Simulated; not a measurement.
# Ge8Mo3W: from a guess to a relaxed structure, part 3 of 3

Where does this trial cell of Ge8Mo3W go when cell and atoms are let free?

DFT PBE, scalar-relativistic, plane waves, PAW. Earlier steps stand in the parts before.

**6. A further run, with the input changed**

File input.yaml:

```yaml
crystal:
  lattice:
    - [2.3607472633, -4.1428335453, 0.0]
    - [2.3607472633, 4.1428335453, 0.0]
    - [0.0, 0.0, 9.4426291562]
  atoms:
    - { symbol: Ge, position: [0.6620279095, 0.3379720905, 0.7495673921] }
    - { symbol: Ge, position: [0.1616793811, 0.8383206189, 0.5] }
    - { symbol: Ge, position: [0.6620279095, 0.3379720905, 0.2504326079] }
    - { symbol: Ge, position: [0.1619296266, 0.8380703734, 0.0] }
    - { symbol: Ge, position: [0.3379720905, 0.6620279095, 0.7495673921] }
    - { symbol: Ge, position: [0.8383206189, 0.1616793811, 0.5] }
    - { symbol: Ge, position: [0.3379720905, 0.6620279095, 0.2504326079] }
    - { symbol: Ge, position: [0.8380703734, 0.1619296266, 0.0] }
    - { symbol: Mo, position: [0.0, 0.0, 0.7496791234] }
    - { symbol: Mo, position: [0.5, 0.5, 0.5] }
    - { symbol: Mo, position: [0.0, 0.0, 0.2503208766] }
    - { symbol: W, position: [0.5, 0.5, 0.0] }
basis:
  ecutwfc: 420
kpoints:
  mp_grid: { grid: [1, 1, 1] }
hamiltonian:
  xc: pbe
scf:
  occupations: { method: gaussian, width: 0.1 }
  max_iter: 75
output:
  forces: true
  eigenvalues: true
  stress: true
```

On the command line:

```
> dft run input.yaml --threads 1 --pin off --max-ram 2560MiB --backend cpu --events-out ev --progress --plain --runs-dir out
```

The log of the run, cut to the lines that bear on the results:

```text
Warning: RAYON_NUM_THREADS=1 ignored (pool sized by the plan → 1); use --threads N
[...]
Pseudopotentials: kind: paw
Pseudopotential: Ge, paw, valence charge 14, recommended cutoff 420 eV (normal), Ge.paw
Pseudopotential: Mo, paw, valence charge 14, recommended cutoff 420 eV (normal), Mo.paw
Pseudopotential: W, paw, valence charge 14, recommended cutoff 420 eV (normal), W.paw
Functional definition: PBE
[...]
Crystal: 12 atoms, lattice volume = 184.701 Å³
[...]
  atom   4  Ge     0.00000000     0.23224018     0.00000000
  atom   5  Ge     0.00000000    -0.34315142     0.07599714
  atom   6  Ge    -0.00000000    -0.37536636     0.00000000
  atom   7  Ge     0.00000000    -0.34315142    -0.07599714
  atom   8  Ge     0.00000000    -0.23224018     0.00000000
[...]
--- Stress (GPa, compression-positive) ---
       18.422281       0.000000       0.000000
        0.000000       3.502711      -0.000000
        0.000000      -0.000000     -29.328400
  P = ⅓ Tr σ = -2.4678 GPa (-24.678 kbar)
--- Band table (eV) ---
[...]
```

Run time: 1.7 s. Hardware: 1 thread of Arm Neoverse V2, shared host; peak memory 0.36 GiB.

**7. Can this result be trusted?**

The program finished normally. That alone doesn't make the input a sound one.

The suspect setting: kpoints.mp_grid.grid is [1, 1, 1]. Band dispersion is ignored when only one k-point is used.

The way back: set kpoints.mp_grid.grid to [10, 10, 4].

| run | ending | energy change | pressure (GPa) | gap (eV) | force (eV/Å) | cycles | time |
| --- | --- | --- | --- | --- | --- | --- | --- |
| step 5 | converged | 0 | 0.0 | 0.00 | 0.00 | - | 6.6 min |
| altered | converged | -158.4 meV/atom | -2.5 | 1.25 | 0.38 | 8 | 1.7 s |

Changing the k-point mesh moves the energy by -158.4 meV/atom, and the pressure goes from 0.0 to -2.5 GPa, a gap of 1.25 eV opens on the mesh and the largest force goes from 0.00 to 0.38 eV/Å. Sampling errors of the energy have no fixed sign. A gap read on a mesh depends on which points the mesh holds, and a coarse mesh shifts the density too.

**8. What came out**

This closing draws on all 3 parts. Changes of volume or cell count from the first structure of part 1.

| quantity | value |
| --- | --- |
| symmetry at the end (tolerance 0.05 Å) | space group Cmmm (No. 65) |
| conventional cell | a = 4.721 Å, b = 8.286 Å, c = 9.443 Å, α = 90.00°, β = 90.00°, γ = 90.00° |
| volume | 15.39 Å³/atom |
| energy over the elements | -0.09 eV/atom |
| gap on the mesh | none (metal) |

What this shows: The space group Cmmm (No. 65) is kept, and the volume per atom shrinks by 18.1 % from the first guess. A negative formation energy is needed for stability but isn't enough; other structures and compounds were not set against it here. No finished test with a distortion of lower symmetry is shown, so the end may be a saddle point. The runs treat W without spin-orbit coupling. Other magnetic orders were not searched.
